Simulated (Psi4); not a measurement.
**CH8SSi2 (SMILES C[SiH2]S[SiH3]): r2SCAN/aug-cc-pVDZ (density fitting, sweep point 1)**

Aim: a single-point energy of CH8SSi2. The job is set up through a Python script.

The results are computed with Psi4 1.11.

6 further runs of the same task are left out: 6 set aside as unsound or not needed.

## 1. The system as given

The species is CH8SSi2 (12 atoms), meant as a singlet with charge 0. SMILES: `C[SiH2]S[SiH3]`. The coordinates come from a PBE0-D4/def2-TZVP relaxation. This is one conformer, not always the lowest.

Bond lengths: C1–Si2 1.862 Å, Si2–S3 2.144 Å, S3–Si4 2.133 Å, C1–H5 1.092 Å, C1–H6 1.092 Å, C1–H7 1.093 Å, Si2–H8 1.488 Å, Si2–H9 1.488 Å, Si4–H10 1.486 Å, Si4–H11 1.483 Å, Si4–H12 1.486 Å. Some angles: C1–Si2–S3 107.6°, Si2–S3–Si4 98.4°, C1–Si2–H8 111.3°, C1–Si2–H9 111.3°, S3–Si2–H8 109.4°, S3–Si2–H9 109.4°, Si2–C1–H5 110.7°, Si2–C1–H6 110.7°, Si2–C1–H7 110.1°, S3–Si4–H10 111.0°.

## 2. A single-point energy at r2SCAN/aug-cc-pVDZ (density fitting, sweep point 1)

Input file calc.py:

```python
import psi4

psi4.set_memory('1600 MB')
psi4.set_num_threads(1)
psi4.core.set_output_file('run.log', False)

mol = psi4.geometry("""
0 1
C     -0.320700     2.321300     0.535100
Si    -0.502800     0.565000    -0.057000
S      1.299900    -0.479600     0.449000
Si     0.784500    -2.390700    -0.346300
H      0.531800     2.804600     0.053700
H     -0.169600     2.350600     1.616100
H     -1.220900     2.893600     0.297300
H     -0.708700     0.509400    -1.529600
H     -1.661400    -0.106700     0.591200
H      0.531600    -2.309100    -1.807900
H      1.942300    -3.279500    -0.084200
H     -0.429000    -2.934200     0.316600
symmetry c1
""")

psi4.set_options({
    'basis': 'aug-cc-pVDZ',
    'scf_type': 'df',
    'guess': 'sad',
})

e, wfn = psi4.energy('r2scan', return_wfn=True)
print(f'r2scan energy: {e:.10f} Eh')
for k, v in sorted(psi4.core.scalar_variables().items()):
    print(f'{k:45s} {v:18.10f}')
```

Started as:

```
python calc.py
```

run.log:

```text
[...]
  Running in c1 symmetry.
[...]
  Nuclear repulsion =  277.993902804232334
[...]
  Multiplicity = 1
[...]
  Nalpha       = 29
  Nbeta        = 29
[...]
    Number of basis functions: 176
[...]
   @DF-RKS iter   1: -1019.65810250586276   -1.62668e-01   4.69099e-03 DIIS/ADIIS
[...]
   @DF-RKS iter   9: -1020.03911113546042   -1.40678e-08   6.17753e-07 DIIS
[...]
    Orbital Energies [Eh]
    ---------------------
    Doubly Occupied:
       1A    -88.545609     2A    -65.867971     3A    -65.867069
       4A    -10.043402     5A     -7.847387     6A     -5.792435
       7A     -5.790654     8A     -5.785860     9A     -5.232111
      10A     -5.230234    11A     -3.575684    12A     -3.574035
      13A     -3.573081    14A     -3.572893    15A     -3.571196
      16A     -3.570965    17A     -0.701683    18A     -0.673206
      19A     -0.507934    20A     -0.475215    21A     -0.393291
      22A     -0.392694    23A     -0.346381    24A     -0.343186
      25A     -0.337013    26A     -0.314056    27A     -0.300220
      28A     -0.288806    29A     -0.235811
[...]
  @DF-RKS Final Energy: -1020.03911113546042
   => Energetics <=
    Nuclear Repulsion Energy =            277.9939028042323343
    One-Electron Energy =               -1962.1784782859785992
    Two-Electron Energy =                 740.0075899967918076
    DFT Exchange-Correlation Energy =     -75.8621256505059023
    Empirical Dispersion Energy =           0.0000000000000000
    VV10 Nonlocal Energy =                  0.0000000000000000
    Total Energy =                      -1020.0391111354604163
[...]
 Multipole Moments:
 ------------------------------------------------------------------------------------
     Multipole            Electronic (a.u.)      Nuclear  (a.u.)        Total (a.u.)
 ------------------------------------------------------------------------------------
 L = 1.  Multiply by 2.5417464519 to convert [e a0] to [Debye]
 Dipole X            :          3.8481030           -4.1817659           -0.3336629
 Dipole Y            :         -2.3026518            2.5884013            0.2857495
 Dipole Z            :          1.0685213           -1.1363999           -0.0678786
 Magnitude           :                                                    0.4445123
[...]
```

Standard output:

```text
r2scan energy: -1020.0391111355 Eh
CURRENT ENERGY                                  -1020.0391111355
CURRENT REFERENCE ENERGY                        -1020.0391111355
DD SOLVATION ENERGY                                 0.0000000000
DFT FUNCTIONAL TOTAL ENERGY                     -1020.0391111355
DFT TOTAL ENERGY                                -1020.0391111355
DFT VV10 ENERGY                                     0.0000000000
DFT XC ENERGY                                     -75.8621256505
GRID ELECTRONS ALPHA                               29.0000052936
GRID ELECTRONS BETA                                29.0000052936
GRID ELECTRONS TOTAL                               58.0000105872
NUCLEAR REPULSION ENERGY                          277.9939028042
ONE-ELECTRON ENERGY                             -1962.1784782860
PCM POLARIZATION ENERGY                             0.0000000000
PE ENERGY                                           0.0000000000
SCF ITERATION ENERGY                            -1020.0391111355
SCF ITERATIONS                                      9.0000000000
SCF TOTAL ENERGY                                -1020.0391111355
TWO-ELECTRON ENERGY                               740.0075899968
XC GRID RADIAL POINTS                              75.0000000000
XC GRID SPHERICAL POINTS                          302.0000000000
XC GRID TOTAL POINTS                           260119.0000000000
```

It took 32 s on 1 thread of Intel Xeon 6975P-C (Granite Rapids), shared host; peak memory 1.2 GiB.

## 3. What came out

At r2SCAN/aug-cc-pVDZ (density fitting, sweep point 1):

| quantity | value |
| --- | --- |
| total energy | -1020.03911 Eh |
| dipole moment | 1.13 D |
| HOMO energy | -6.42 eV |
| LUMO energy | -0.45 eV |
| HOMO–LUMO gap | 5.97 eV |
